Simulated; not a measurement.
# Cd2SO: the cost of one run

Computed with an electronic-structure code (plane waves, PAW, unless a step's input says otherwise).

1 further run of the same task is left out (it didn't finish).

**1. The structure to begin with**

Symmetry: P3m1, No. 156, trigonal system. The conventional cell has a = 3.859 Å, b = 3.859 Å, c = 6.353 Å, α = 90.00°, β = 90.00°, γ = 120.00°. Around O (site symmetry 3m) lie 4 Cd at 2.18 to 2.30 Å. S (site symmetry 3m) has 4 Cd at 2.48 to 2.54 Å as nearest neighbours. Cd (site symmetry 3m) is surrounded by 1 O at 2.18 Å and 3 S at 2.48 Å. Around Cd (site symmetry 3m) lie 3 O at 2.30 Å and 1 S at 2.54 Å.

As a file:

```cif
data_structure
_symmetry_space_group_name_H-M 'P3m1'
_symmetry_Int_Tables_number 156
_cell_length_a 3.8593
_cell_length_b 3.8593
_cell_length_c 6.3534
_cell_angle_alpha 90.000
_cell_angle_beta 90.000
_cell_angle_gamma 120.000
_cell_volume 81.95
loop_
_atom_site_label
_atom_site_type_symbol
_atom_site_symmetry_multiplicity
_atom_site_Wyckoff_symbol
_atom_site_fract_x
_atom_site_fract_y
_atom_site_fract_z
_atom_site_occupancy
O1 O 1 c 0.66667 0.33333 0.00493 1
S1 S 1 b 0.33333 0.66667 0.49144 1
Cd1 Cd 1 c 0.66667 0.33333 0.66136 1
Cd2 Cd 1 b 0.33333 0.66667 0.09227 1
```

The cell was relaxed beforehand with r2SCAN; those runs aren't shown.

**2. PBE, anion s p, 6×6×4**

File input.yaml:

```yaml
crystal:
  lattice:
    - [3.8592867137, 0.0, 0.0]
    - [-1.9296433568, 3.3422403346, 0.0]
    - [0.0, 0.0, 6.3534433219]
  atoms:
    - { symbol: O, position: [0.6666666667, 0.3333333333, 0.0049300264] }
    - { symbol: S, position: [0.3333333333, 0.6666666667, 0.4914436403] }
    - { symbol: Cd, position: [0.6666666667, 0.3333333333, 0.6613578994] }
    - { symbol: Cd, position: [0.3333333333, 0.6666666667, 0.092268434] }
kpoints:
  mp_grid: { grid: [6, 6, 4] }
  band_path:
    path:
      - [[0.0, 0.0, 0.0], [0.5, 1.498965459445e-17, -3.276990403485e-29], [0.3333333333333, 0.3333333333333, -2.184518331136e-29], [0.0, 0.0, 0.0], [-9.271498745452e-46, 2.147170885349e-46, 0.5], [0.5, 1.498965459445e-17, 0.5], [0.3333333333333, 0.3333333333333, 0.5], [-9.271498745452e-46, 2.147170885349e-46, 0.5]]
      - [[0.5, 1.498965459445e-17, 0.5], [0.5, 1.498965459445e-17, -3.276990403485e-29]]
      - [[0.3333333333333, 0.3333333333333, 0.5], [0.3333333333333, 0.3333333333333, -2.184518331136e-29]]
    npoints: 10
hamiltonian:
  xc: pbe
scf:
  occupations: { method: fermi_dirac, width: 0.02 }
  n_extra_bands: 6
output:
  forces: false
  stress: false
  eigenvalues: true
  wannier:
    kmesh: [6, 6, 4]
    projections:
      - { species: O, l: s, shell: 2 }
      - { species: O, l: p, shell: 2 }
      - { species: S, l: s, shell: 3 }
      - { species: S, l: p, shell: 3 }
    minimise: true
    write_hr: true
    conv_tol: 1.0e-08
    max_iter: 3000
```

Started as:

```
> dft run input.yaml --threads 4 --pin off --max-ram 3686MiB --backend cpu --events-out ev --progress --plain --runs-dir out
```

What time and memory should one allow on 4 threads of Intel Xeon Platinum 8488C (Sapphire Rapids), shared host?

About 4.7 s, with a peak of 0.49 GiB.
